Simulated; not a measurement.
# K2Li2C: one candidate of a structure search, part 2 of 3

Aim: relax a trial structure of K2Li2C and see where it ends.

DFT PBE, scalar-relativistic, plane waves, PAW.

## (4) Coarse relaxation

File input.yaml:

```yaml
crystal:
  lattice:
    - [-2.23977868, 2.23977868, 5.28289701]
    - [2.23977868, -2.23977868, 5.28289701]
    - [2.23977868, 2.23977868, -5.28289701]
  atoms:
    - { symbol: K, position: [0.75, 0.25, 0.5] }
    - { symbol: K, position: [0.25, 0.75, 0.5] }
    - { symbol: Li, position: [0.375, 0.375, 0.0] }
    - { symbol: Li, position: [0.625, 0.625, 0.0] }
    - { symbol: C, position: [0.0, 0.0, 0.0] }
basis:
  ecutwfc: 420
kpoints:
  mp_grid: { grid: [6, 6, 6] }
hamiltonian:
  xc: pbe
scf:
  occupations: { method: gaussian, width: 0.1 }
  lower_state_search: "off"
output:
  forces: true
  stress: true
  eigenvalues: true
relax:
  adjacent_minimum: "off"
  f_tol: 0.04
  max_steps: 70
  cell: { stress_tol: 0.4 }
```

Run with:

```console
$ dft run input.yaml --threads 1 --pin off --max-ram 2560MiB --backend cpu --events-out ev --progress --plain --runs-dir out
```

The log of the run:

```text
Warning: RAYON_NUM_THREADS=1 ignored (pool sized by the plan → 1); use --threads N
Engine: dft, aarch64-unknown-linux-gnu
Pseudopotentials: kind: paw
Pseudopotential: K, paw, valence charge 9, recommended cutoff 420 eV (normal), K.paw
Pseudopotential: Li, paw, valence charge 3, recommended cutoff 420 eV (normal), Li.paw
Pseudopotential: C, paw, valence charge 4, recommended cutoff 420 eV (normal), C.paw
Functional definition: PBE
  parameter kappa = 0.804
  parameter beta = 0.06672455060314922
  exchange = pbe_x(kappa = kappa, mu = beta*pi^2/3)
  correlation = pbe_c(beta = beta)
Crystal: 5 atoms, lattice volume = 106.009 Å³
Basis set: ecut = 420 eV, 2097 PW (Γ), exchange–correlation on 90×90×90 points (8 copies of the dense FFT grid, shifted against one another)
Bands: 19, of which v1, the nominal top of the filled ones, is band 14 counted from 1 (13 counted from 0)
Symmetry: 16 space group operations
Space group: I4/mmm (ITA 139), of the structure as read, at distance tolerance 4.7e-5 Å
k-points: 30 of 216
Non-local potential: K, projectors of the file, l = 0: 3, l = 1: 2, l = 2: 2
Non-local potential: Li, projectors of the file, l = 0: 3, l = 1: 2, l = 2: 1
Non-local potential: C, projectors of the file, l = 0: 2, l = 1: 2, l = 2: 1
PAW form: soft (Blöchl's): semilocal exchange-correlation on the pseudo side does not see the compensation charge
PAW one-centre angular grid: K, 110 points (default); XC on 64 Gauss nodes
PAW one-centre angular grid: Li, 110 points (default); XC on 64 Gauss nodes
PAW one-centre angular grid: C, 110 points (default); XC on 64 Gauss nodes
Initial density: superposition of atomic densities (neutral atoms: chi_scale 0, normalization atom), corrected by the library's trained network
Initial wavefunctions: pseudopotential atomic-orbital guess
Functional: x = pbe(κ = 0.804, μ = 0.2195149727645171), c = pbe(β = 0.06672455060314922)
SCF iter   1: F=—  HF=-3726.349525 eV  |F-HF|=—  |Δ(HF+E_count)|=         —  Δρ=5.25e-3  dr2=5.33e-2  ethr=1.77e-3  ⟨swp⟩=6.7  Hψ=2966  notcnv=0
preconditioner: auto → Kerker (q_TF=auto, 2.185 Å⁻¹)  [metal: Δε(μ)=0.064 eV  Ē_g=4.457 eV  σ=0.100 eV  W_gap=0.35  n_scr=14 (ndim 8)  ℏωp=10.2 eV  f_vac=0.000  D(μ)=1.82/eV (n_scr^D=10)]
SCF iter   2: F=—  HF=-3726.345982 eV  |F-HF|=—  |Δ(HF+E_count)|=   3.54e-3  Δρ=2.09e-3  dr2=6.35e-3  ethr=1.90e-4  ⟨swp⟩=1.0  Hψ=810  notcnv=0
SCF iter   3: F=—  HF=-3726.345487 eV  |F-HF|=—  |Δ(HF+E_count)|=   4.95e-4  Δρ=6.53e-4  dr2=9.80e-4  ethr=2.27e-5  ⟨swp⟩=1.9  Hψ=603  notcnv=0
SCF iter   4: F=—  HF=-3726.345379 eV  |F-HF|=—  |Δ(HF+E_count)|=   1.08e-4  Δρ=1.47e-4  dr2=6.47e-5  ethr=3.50e-6  ⟨swp⟩=2.0  Hψ=631  notcnv=0
SCF iter   5: F=—  HF=-3726.345420 eV  |F-HF|=—  |Δ(HF+E_count)|=   4.11e-5  Δρ=4.41e-5  dr2=3.65e-6  ethr=2.31e-7  ⟨swp⟩=2.0  Hψ=633  notcnv=0
SCF iter   6: F=—  HF=-3726.345420 eV  |F-HF|=—  |Δ(HF+E_count)|=   4.66e-9  Δρ=1.20e-5  dr2=2.96e-7  ethr=1.30e-8  ⟨swp⟩=2.0  Hψ=626  notcnv=0
SCF iter   7: F=-3726.345420 eV  HF=-3726.345420 eV  |F-HF|=2.37e-9  |Δ(HF+E_count)|=   5.49e-9  Δρ=2.47e-6  dr2=9.14e-9  ethr=3.57e-10  ⟨swp⟩=6.2  Hψ=2188  notcnv=0
SCF 1 converged in 7 iterations: F = -3726.345420 eV  dr2 = 9.14e-9
relax step   1: F+E_penalty+E_count = -3726.34541989 eV  Δ(F+E_penalty+E_count) = +0.000e0 eV  max|allowed force component| = 2.029e0 eV/Å  Δτ_max = 0.0000 Å  P = +4.245 GPa  Ω = 106.009 Å³  (7 SCF iters, dr2 threshold 1.00e-7 eV, accepted)
Crystal: 5 atoms, lattice volume = 108.977 Å³
Basis set: ecut = 420 eV, 2153 PW (Γ), exchange–correlation on 90×90×90 points (8 copies of the dense FFT grid, shifted against one another)
Initial density: handed on by an earlier stage of this run
Initial wavefunctions: those handed on with the density
iter 1 solved again at ethr=1.13e-3 eV; its pass at ethr=3.10e-3 eV (dr2=3.16e-1 eV) is discarded
SCF iter   1: F=—  HF=-3727.268149 eV  |F-HF|=—  |Δ(HF+E_count)|=         —  Δρ=9.14e-3  dr2=3.17e-1  ethr=1.13e-3  ⟨swp⟩=1.0  Hψ=3384  notcnv=0
preconditioner: auto → none  [insulator: Δε(μ)=0.102 eV  Ē_g=4.538 eV  σ=0.100 eV  W_gap=0.52  n_scr=14 (ndim 8)  ℏωp=10.1 eV  f_vac=0.000  D(μ)=2.03/eV (n_scr^D=10)  ε∞_Penn≈5.9]
SCF iter   2: F=—  HF=-3727.233693 eV  |F-HF|=—  |Δ(HF+E_count)|=   3.45e-2  Δρ=3.91e-3  dr2=6.24e-2  ethr=1.13e-3  ⟨swp⟩=2.1  Hψ=802  notcnv=0  defer=1
SCF iter   3: F=—  HF=-3727.225580 eV  |F-HF|=—  |Δ(HF+E_count)|=   8.11e-3  Δρ=9.25e-4  dr2=6.93e-4  ethr=2.23e-4  ⟨swp⟩=1.5  Hψ=692  notcnv=0  defer=1
SCF iter   4: F=—  HF=-3727.225661 eV  |F-HF|=—  |Δ(HF+E_count)|=   8.05e-5  Δρ=2.65e-4  dr2=6.84e-5  ethr=2.48e-6  ⟨swp⟩=2.4  Hψ=837  notcnv=0  defer=1
SCF iter   5: F=—  HF=-3727.225730 eV  |F-HF|=—  |Δ(HF+E_count)|=   6.88e-5  Δρ=3.29e-5  dr2=1.12e-6  ethr=2.44e-7  ⟨swp⟩=2.0  Hψ=655  notcnv=0  defer=1
SCF iter   6: F=-3727.225730 eV  HF=-3727.225730 eV  |F-HF|=2.38e-8  |Δ(HF+E_count)|=   5.86e-7  Δρ=7.14e-6  dr2=8.18e-8  ethr=1.79e-9  ⟨swp⟩=6.1  Hψ=2707  notcnv=0
SCF 2 converged in 6 iterations: F = -3727.225730 eV  dr2 = 8.18e-8
relax step   2: F+E_penalty+E_count = -3727.22573031 eV  Δ(F+E_penalty+E_count) = -8.803e-1 eV  max|allowed force component| = 7.509e-1 eV/Å  Δτ_max = 0.1960 Å  P = +3.152 GPa  Ω = 108.977 Å³  energy of the carried Pulay correction = -7.835e-4 eV  (6 SCF iters, dr2 threshold 5.00e-7 eV, accepted)
Crystal: 5 atoms, lattice volume = 117.382 Å³
Basis set: ecut = 420 eV, 2301 PW (Γ), exchange–correlation on 90×90×90 points (8 copies of the dense FFT grid, shifted against one another)
iter 1 solved again at ethr=1.73e-4 eV; its pass at ethr=3.10e-3 eV (dr2=4.85e-2 eV) is discarded
SCF iter   1: F=—  HF=-3727.581690 eV  |F-HF|=—  |Δ(HF+E_count)|=         —  Δρ=3.79e-3  dr2=4.86e-2  ethr=1.73e-4  ⟨swp⟩=1.0  Hψ=3821  notcnv=0
preconditioner: auto → Kerker (q_TF=auto, 2.149 Å⁻¹)  [metal: Δε(μ)=0.093 eV  Ē_g=4.360 eV  σ=0.100 eV  W_gap=0.49  n_scr=14 (ndim 8)  ℏωp=9.7 eV  f_vac=0.000  D(μ)=1.67/eV (n_scr^D=10)]
SCF iter   2: F=—  HF=-3727.575712 eV  |F-HF|=—  |Δ(HF+E_count)|=   5.98e-3  Δρ=2.32e-3  dr2=2.06e-2  ethr=1.73e-4  ⟨swp⟩=1.0  Hψ=570  notcnv=0
SCF iter   3: F=—  HF=-3727.571075 eV  |F-HF|=—  |Δ(HF+E_count)|=   4.64e-3  Δρ=4.86e-4  dr2=1.11e-3  ethr=7.37e-5  ⟨swp⟩=1.8  Hψ=616  notcnv=0
SCF iter   4: F=—  HF=-3727.570770 eV  |F-HF|=—  |Δ(HF+E_count)|=   3.05e-4  Δρ=1.32e-4  dr2=4.67e-5  ethr=3.95e-6  ⟨swp⟩=1.9  Hψ=627  notcnv=0
SCF iter   5: F=—  HF=-3727.570822 eV  |F-HF|=—  |Δ(HF+E_count)|=   5.18e-5  Δρ=6.16e-5  dr2=7.68e-6  ethr=1.67e-7  ⟨swp⟩=2.0  Hψ=682  notcnv=0
SCF iter   6: F=-3727.570823 eV  HF=-3727.570823 eV  |F-HF|=7.02e-8  |Δ(HF+E_count)|=   8.49e-7  Δρ=1.17e-5  dr2=1.96e-7  ethr=1.79e-9  ⟨swp⟩=4.5  Hψ=3088  notcnv=0
SCF 3 converged in 6 iterations: F = -3727.570823 eV  dr2 = 1.96e-7
relax step   3: F+E_penalty+E_count = -3727.57082260 eV  Δ(F+E_penalty+E_count) = -3.451e-1 eV  max|allowed force component| = 2.556e-1 eV/Å  Δτ_max = 0.0701 Å  P = +2.121 GPa  Ω = 117.382 Å³  energy of the carried Pulay correction = -2.890e-3 eV  (6 SCF iters, dr2 threshold 5.00e-7 eV, accepted)
[... from here on, the SCF cycles and remarks between the steps are left out ...]
relax step   4: F+E_penalty+E_count = -3727.84065842 eV  Δ(F+E_penalty+E_count) = -2.698e-1 eV  max|allowed force component| = 3.380e-1 eV/Å  Δτ_max = 0.0668 Å  P = +1.136 GPa  Ω = 125.455 Å³  energy of the carried Pulay correction = -4.770e-3 eV  (6 SCF iters, dr2 threshold 5.00e-7 eV, accepted)
relax step   5: F+E_penalty+E_count = -3728.20940724 eV  Δ(F+E_penalty+E_count) = -3.687e-1 eV  max|allowed force component| = 4.876e-1 eV/Å  Δτ_max = 0.1093 Å  P = +0.332 GPa  Ω = 129.773 Å³  energy of the carried Pulay correction = -5.724e-3 eV  (6 SCF iters, dr2 threshold 5.00e-7 eV, accepted)
relax step   6: F+E_penalty+E_count = -3728.59389369 eV  Δ(F+E_penalty+E_count) = -3.845e-1 eV  max|allowed force component| = 7.283e-1 eV/Å  Δτ_max = 0.1021 Å  P = -0.190 GPa  Ω = 130.062 Å³  energy of the carried Pulay correction = -5.786e-3 eV  (6 SCF iters, dr2 threshold 5.00e-7 eV, accepted)
relax step   7: F+E_penalty+E_count = -3729.02739230 eV  Δ(F+E_penalty+E_count) = -4.335e-1 eV  max|allowed force component| = 1.006e0 eV/Å  Δτ_max = 0.1078 Å  P = -0.571 GPa  Ω = 128.150 Å³  energy of the carried Pulay correction = -5.369e-3 eV  (6 SCF iters, dr2 threshold 5.00e-7 eV, accepted)
relax step   8: F+E_penalty+E_count = -3729.51308368 eV  Δ(F+E_penalty+E_count) = -4.857e-1 eV  max|allowed force component| = 1.290e0 eV/Å  Δτ_max = 0.1181 Å  P = -0.803 GPa  Ω = 124.975 Å³  energy of the carried Pulay correction = -4.662e-3 eV  (6 SCF iters, dr2 threshold 5.00e-7 eV, accepted)
relax step   9: F+E_penalty+E_count = -3730.02013985 eV  Δ(F+E_penalty+E_count) = -5.071e-1 eV  max|allowed force component| = 1.498e0 eV/Å  Δτ_max = 0.1312 Å  P = -0.812 GPa  Ω = 121.127 Å³  energy of the carried Pulay correction = -3.779e-3 eV  (7 SCF iters, dr2 threshold 5.00e-7 eV, accepted)
relax step  10: F+E_penalty+E_count = -3730.50576181 eV  Δ(F+E_penalty+E_count) = -4.856e-1 eV  max|allowed force component| = 1.234e0 eV/Å  Δτ_max = 0.1898 Å  P = +0.243 GPa  Ω = 114.629 Å³  energy of the carried Pulay correction = -2.218e-3 eV  (7 SCF iters, dr2 threshold 5.00e-7 eV, accepted)
relax step  11: F+E_penalty+E_count = -3730.68558139 eV  Δ(F+E_penalty+E_count) = -1.798e-1 eV  max|allowed force component| = 3.798e-1 eV/Å  Δτ_max = 0.1964 Å  P = +1.396 GPa  Ω = 112.671 Å³  energy of the carried Pulay correction = -1.729e-3 eV  (7 SCF iters, dr2 threshold 5.00e-7 eV, accepted)
relax step  12: F+E_penalty+E_count = -3730.79994149 eV  Δ(F+E_penalty+E_count) = -1.144e-1 eV  max|allowed force component| = 3.969e-2 eV/Å  Δτ_max = 0.1741 Å  P = +0.508 GPa  Ω = 118.453 Å³  energy of the carried Pulay correction = -3.147e-3 eV  (7 SCF iters, dr2 threshold 5.00e-7 eV, accepted)
relax step  13: F+E_penalty+E_count = -3730.75739622 eV  Δ(F+E_penalty+E_count) = +4.255e-2 eV  max|allowed force component| = 7.409e-2 eV/Å  Δτ_max = 0.0228 Å  P = -1.570 GPa  Ω = 128.710 Å³  energy of the carried Pulay correction = -5.492e-3 eV  (7 SCF iters, dr2 threshold 5.00e-7 eV, rejected (line search))
relax step  14: F+E_penalty+E_count = -3730.80509738 eV  Δ(F+E_penalty+E_count) = -5.156e-3 eV  max|allowed force component| = 8.513e-3 eV/Å  Δτ_max = 0.0211 Å  P = +0.181 GPa  Ω = 120.420 Å³  energy of the carried Pulay correction = -3.613e-3 eV  (9 SCF iters, accepted)
relax step  15: F+E_penalty+E_count = -3731.04792556 eV  Δ(F+E_penalty+E_count) = -2.428e-1 eV  max|allowed force component| = 5.867e-3 eV/Å  Δτ_max = 0.0000 Å  P = +1.960 GPa  Ω = 120.420 Å³  stress off target by 2.90e0 GPa  SCF on the basis re-selected at this cell (its energy is not comparable with the rows above)  (7 SCF iters)
relax step  16: F+E_penalty+E_count = -3731.11713562 eV  Δ(F+E_penalty+E_count) = -6.921e-2 eV  max|allowed force component| = 3.153e-2 eV/Å  Δτ_max = 0.0062 Å  P = +1.350 GPa  Ω = 125.510 Å³  energy of the carried Pulay correction = -1.434e-3 eV  (6 SCF iters, dr2 threshold 5.00e-7 eV, accepted)
relax step  17: F+E_penalty+E_count = -3731.18256389 eV  Δ(F+E_penalty+E_count) = -6.543e-2 eV  max|allowed force component| = 1.918e-3 eV/Å  Δτ_max = 0.0212 Å  P = +0.782 GPa  Ω = 132.614 Å³  energy of the carried Pulay correction = -4.237e-3 eV  (6 SCF iters, dr2 threshold 5.00e-7 eV, accepted)
relax step  18: F+E_penalty+E_count = -3731.21032382 eV  Δ(F+E_penalty+E_count) = -2.776e-2 eV  max|allowed force component| = 1.972e-2 eV/Å  Δτ_max = 0.0251 Å  P = +0.128 GPa  Ω = 142.009 Å³  energy of the carried Pulay correction = -9.184e-3 eV  (6 SCF iters, dr2 threshold 5.00e-7 eV, accepted)
iter 1 solved again at ethr=1.42e-6 eV; its pass at ethr=3.10e-3 eV (dr2=3.98e-4 eV) is discarded
SCF iter   1: F=—  HF=-3731.219424 eV  |F-HF|=—  |Δ(HF+E_count)|=         —  Δρ=4.68e-4  dr2=2.29e-4  ethr=1.42e-6  ⟨swp⟩=2.1  Hψ=4033  notcnv=0
preconditioner: auto → Kerker (q_TF=auto, 2.081 Å⁻¹)  [metal: Δε(μ)=0.046 eV  Ē_g=4.705 eV  σ=0.100 eV  W_gap=0.25  n_scr=18 (ndim 8)  ℏωp=8.8 eV  f_vac=0.000  D(μ)=2.45/eV (n_scr^D=12)]
SCF iter   2: F=—  HF=-3731.220582 eV  |F-HF|=—  |Δ(HF+E_count)|=   1.16e-3  Δρ=2.11e-4  dr2=8.41e-6  ethr=8.19e-7  ⟨swp⟩=2.0  Hψ=625  notcnv=0
SCF iter   3: F=—  HF=-3731.220946 eV  |F-HF|=—  |Δ(HF+E_count)|=   3.64e-4  Δρ=7.44e-5  dr2=2.38e-6  ethr=3.00e-8  ⟨swp⟩=2.0  Hψ=696  notcnv=0
SCF iter   4: F=—  HF=-3731.220989 eV  |F-HF|=—  |Δ(HF+E_count)|=   4.28e-5  Δρ=1.26e-5  dr2=1.66e-7  ethr=8.51e-9  ⟨swp⟩=2.0  Hψ=696  notcnv=0
SCF iter   5: F=—  HF=-3731.220990 eV  |F-HF|=—  |Δ(HF+E_count)|=   9.20e-7  Δρ=1.51e-6  dr2=4.98e-9  ethr=5.91e-10  ⟨swp⟩=2.0  Hψ=696  notcnv=0
SCF iter   6: F=-3731.220990 eV  HF=-3731.220990 eV  |F-HF|=3.06e-10  |Δ(HF+E_count)|=   6.58e-9  Δρ=5.20e-7  dr2=7.14e-10  ethr=1.14e-11  ⟨swp⟩=4.2  Hψ=1750  notcnv=0
SCF 19 converged in 6 iterations: F = -3731.220990 eV  dr2 = 7.14e-10
relax step  19: F+E_penalty+E_count = -3731.22098986 eV  Δ(F+E_penalty+E_count) = -1.067e-2 eV  max|allowed force component| = 1.946e-2 eV/Å  Δτ_max = 0.0000 Å  P = +0.167 GPa  Ω = 142.009 Å³  stress off target by 1.84e-1 GPa  SCF on the basis re-selected at this cell (its energy is not comparable with the rows above)  (6 SCF iters)
basis re-selected at this cell: Δ(F+E_penalty+E_count) = -1.067e-2 eV, ΔP = +0.038 GPa vs the last step (what re-selecting the basis moved, of the pressure what is left beyond the Pulay correction that the steps carried, after the strain that the cell walked since its last selection, with what the two solves' SCF thresholds leave and, on support functions, any second-order correction that the steps lacked; it is no measure of the basis error at this ecutwfc). This SCF's stress stands 1.84e-1 GPa from its target on what of the cell is left free (relax.cell.stress_tol is 4.00e-1 GPa) and its largest allowed force component is 1.95e-2 eV/Å (relax.f_tol is 4.00e-2 eV/Å): within both
SCF converged after 6 iterations
Free energy (F): -3731.220990 eV
Harris-Foulkes:  -3731.220990 eV  (|F-HF|=3.06e-10)
Internal energy: -3731.208622 eV  (E = F + TS)
E sigma→0 (E₀):  -3731.214806 eV
Entropy (-TS):   -0.012368 eV (-2.474 meV/atom)
Fermi energy:    2.673556 eV
--- Per-component energies (eV) ---
  E_band       = -432.877290
  E_kinetic    = 629.446842
  E_local      = -1697.370098  (includes V_loc(G=0)·N_el)
  E_nonlocal   = -12.985923
  E_hartree    = 573.213460
  E_xc         = -334.907391
  E_vxc        = -410.366921  (∫ρ·V_xc dr)
  E_paw        = -1703.686162  (= ΣΔE_a)
  E_vpaw       = -88.027910  (= ΣTr[D̂ρ^β])
  E_aug_tail   = 0.000021  (compensation charges beyond the density's cutoff)
  E_ewald      = -1184.919370
  E_smearing   = -0.012368  (= −TS)
  E_closure    = -0.000000  (closes the sum)
  Σ components = -3731.220990   (vs F -3731.220990, Δ=0.00e0)
--- Forces (eV/Å), atoms counted from 1 ---
  atom   1  K     -0.00000000     0.00000000     0.00000000
  atom   2  K      0.00000000     0.00000000     0.00000000
  atom   3  Li     0.00000000     0.00000000     0.01946396
  atom   4  Li     0.00000000     0.00000000    -0.01946396
  atom   5  C      0.00000000    -0.00000000    -0.00000000
  max |Σ_I F_I| component: 1.73e-17 eV/Å
--- Stress (GPa, compression-positive) ---
        0.183953       0.000000      -0.000000
        0.000000       0.183953      -0.000000
        0.000000       0.000000       0.131732
  P = ⅓ Tr σ = 0.1665 GPa (1.665 kbar)
--- Band table (eV; the first three rows and the last of 30) ---
  k-point 0: bands = ["-43.5044", "-43.5017", "-28.6748", "-28.6273", "-12.4027", "-12.1448", "-12.1448", "-12.1447", "-12.1447", "-11.9778", "-5.1624", "1.2954", "2.2405", "2.6832", "2.6832", "5.3503", "5.3503", "5.4509", "6.2108"]
  k-point 1: bands = ["-43.5044", "-43.5017", "-28.6741", "-28.6279", "-12.4051", "-12.1632", "-12.1460", "-12.1426", "-12.1297", "-11.9769", "-5.1403", "1.2034", "2.2357", "2.6973", "2.9275", "4.4857", "5.3462", "5.6657", "6.0341"]
  k-point 2: bands = ["-43.5044", "-43.5018", "-28.6728", "-28.6292", "-12.4099", "-12.1999", "-12.1485", "-12.1383", "-12.0993", "-11.9749", "-5.0970", "1.1790", "2.2259", "2.7045", "2.7177", "4.6520", "4.9179", "5.3673", "6.4276"]
  k-point 29: bands = ["-43.5043", "-43.5018", "-28.6692", "-28.6323", "-12.4243", "-12.2085", "-12.2085", "-12.0908", "-12.0908", "-11.9703", "-5.0736", "1.6570", "2.1431", "2.1431", "2.6072", "5.1932", "5.5171", "5.5171", "5.5824"]
--- Relaxed structure (17 steps of the walk, 16 accepted, 2 SCFs on fresh bases) ---
  F+E_penalty+E_count = -3731.22098986 eV   max|allowed force component| = 1.946e-2 eV/Å   (the final SCF, on the basis selected at the relaxed cell)
  cell:  # Å, volume = 142.0086 Å³
    - [-3.162392165920314, 3.162392165920314, 3.549957297940131]
    - [3.162392165920314, -3.162392165920314, 3.549957297940131]
    - [3.162392165920314, 3.162392165920314, -3.549957297940131]
  atoms:
    - { symbol: K, position: [0.75, 0.25000000000000006, 0.5] }
    - { symbol: K, position: [0.25000000000000006, 0.75, 0.5] }
    - { symbol: Li, position: [0.28007414965873123, 0.28007414965873123, -3.868076437485663e-34] }
    - { symbol: Li, position: [0.7199258503412688, 0.7199258503412688, -2.43785168506104e-34] }
    - { symbol: C, position: [4.268757302103546e-18, 4.268757302103546e-18, -9.673595015359467e-36] }
```

Run time: 71 s. Hardware: 1 thread of Arm Neoverse V2, shared host; peak memory 0.42 GiB.

The steps of the relaxation:

| step | E - E(step 1) (eV/cell) | largest force component (eV/Å) | pressure (GPa) | volume (Å³) |
| --- | --- | --- | --- | --- |
| 1 | 0.0000 | 2.0294 | 4.25 | 106.01 |
| 2 | -0.8803 | 0.7509 | 3.15 | 108.98 |
| 3 | -1.2254 | 0.2556 | 2.12 | 117.38 |
| 4 | -1.4952 | 0.3380 | 1.14 | 125.46 |
| 5 | -1.8640 | 0.4876 | 0.33 | 129.77 |
| 6 | -2.2485 | 0.7283 | -0.19 | 130.06 |
| 7 | -2.6820 | 1.0057 | -0.57 | 128.15 |
| 8 | -3.1677 | 1.2904 | -0.80 | 124.98 |
| 9 | -3.6747 | 1.4985 | -0.81 | 121.13 |
| 10 | -4.1603 | 1.2337 | 0.24 | 114.63 |
| 11 | -4.3402 | 0.3798 | 1.40 | 112.67 |
| 12 | -4.4545 | 0.0397 | 0.51 | 118.45 |
| 13 | -4.4120 | 0.0741 | -1.57 | 128.71 |
| 14 | -4.4597 | 0.0085 | 0.18 | 120.42 |
| 15 | -4.7025 | 0.0059 | 1.96 | 120.42 |
| 16 | -4.7717 | 0.0315 | 1.35 | 125.51 |
| 17 | -4.8371 | 0.0019 | 0.78 | 132.61 |
| 18 | -4.8649 | 0.0197 | 0.13 | 142.01 |
| 19 | -4.8756 | 0.0195 | 0.17 | 142.01 |

Step 1 is the start. Steps 15, 19 each repeat the geometry before them on a plane-wave basis chosen anew, so the energy can jump there without any move. Step 13 was tried and not accepted.

Lengths and angles in the start's conventional setting:

|  | before | after | change |
| --- | --- | --- | --- |
| a (Å) | 4.480 | 6.325 | +41.2 % |
| b (Å) | 4.480 | 6.325 | +41.2 % |
| c (Å) | 10.566 | 7.100 | -32.8 % |
| volume (Å³/atom) | 21.20 | 28.40 | +34.0 % |
| shortest distance (Å) | 2.600 | 1.989 | -23.5 % |
| space group (0.01 Å) | I4/mmm | I4/mmm | same |

Forces and stress were held to the start's 16 operations: a distortion of lower symmetry was not tested.

## (5) Spin check on a coarse mesh

File input.yaml:

```yaml
crystal:
  lattice:
    - [-3.1623921659, 3.1623921659, 3.5499572979]
    - [3.1623921659, -3.1623921659, 3.5499572979]
    - [3.1623921659, 3.1623921659, -3.5499572979]
  atoms:
    - { symbol: K, position: [0.75, 0.25, 0.5] }
    - { symbol: K, position: [0.25, 0.75, 0.5] }
    - { symbol: Li, position: [0.2800741497, 0.2800741497, 0.0] }
    - { symbol: Li, position: [0.7199258503, 0.7199258503, 0.0] }
    - { symbol: C, position: [0.0, 0.0, 0.0], spin: 1.0 }
basis:
  ecutwfc: 420
kpoints:
  mp_grid: { grid: [4, 4, 4] }
hamiltonian:
  xc: pbe
scf:
  occupations: { method: gaussian, width: 0.1 }
  lower_state_search: "off"
output:
  forces: true
  stress: true
  eigenvalues: true
  populations: true
magnetization:
  spin_polarized: true
```

Run with:

```console
$ dft run input.yaml --threads 1 --pin off --max-ram 2560MiB --backend cpu --events-out ev --progress --plain --runs-dir out
```

The log of the run, cut to the lines that bear on the results:

```text
[...]
SCF converged after 24 iterations
Magnetization: 0.0673 μB (14.0336 up, 13.9664 down)
Absolute magnetization: 1.2927 μB (∫|ρ↑−ρ↓|, with the PAW one-centre terms)
Spin contamination: 0.5142 ħ² per cell (⟨S²⟩ above its minimum at these occupations)
[...]
--- Löwdin populations: 5 sites ---
  site symbol       q [e]    m [muB]
     0      K      8.5104    -0.0577
     1      K      8.5104    -0.0577
     2     Li      2.5786    -0.1765
     3     Li      2.5786    -0.1765
     4      C      5.3656     0.6478
  spilling = 0.016300 (of n_electrons = 28.000000)
```

Run time: 9.6 s. Hardware: 1 thread of Arm Neoverse V2, shared host; peak memory 0.4 GiB.

By site:

```tsv
atom	moment in the atom's sphere (μB)	Löwdin electrons
K1	-0.01	8.51
K2	-0.01	8.51
Li3	-0.02	2.58
Li4	-0.02	2.58
C5	0.29	5.37
```

The Löwdin counts miss 0.46 of the 28 electrons, which the atomic orbitals do not span, so they are no charges.

The same cell is solved with trial moments on C. The largest site moment that stays is 0.29 μB and the cell's total 0.07 μB. The workflow keeps spin only above 0.25 μB on a site, so spin is kept from here on.

(Part 2 of 3 ends here.)
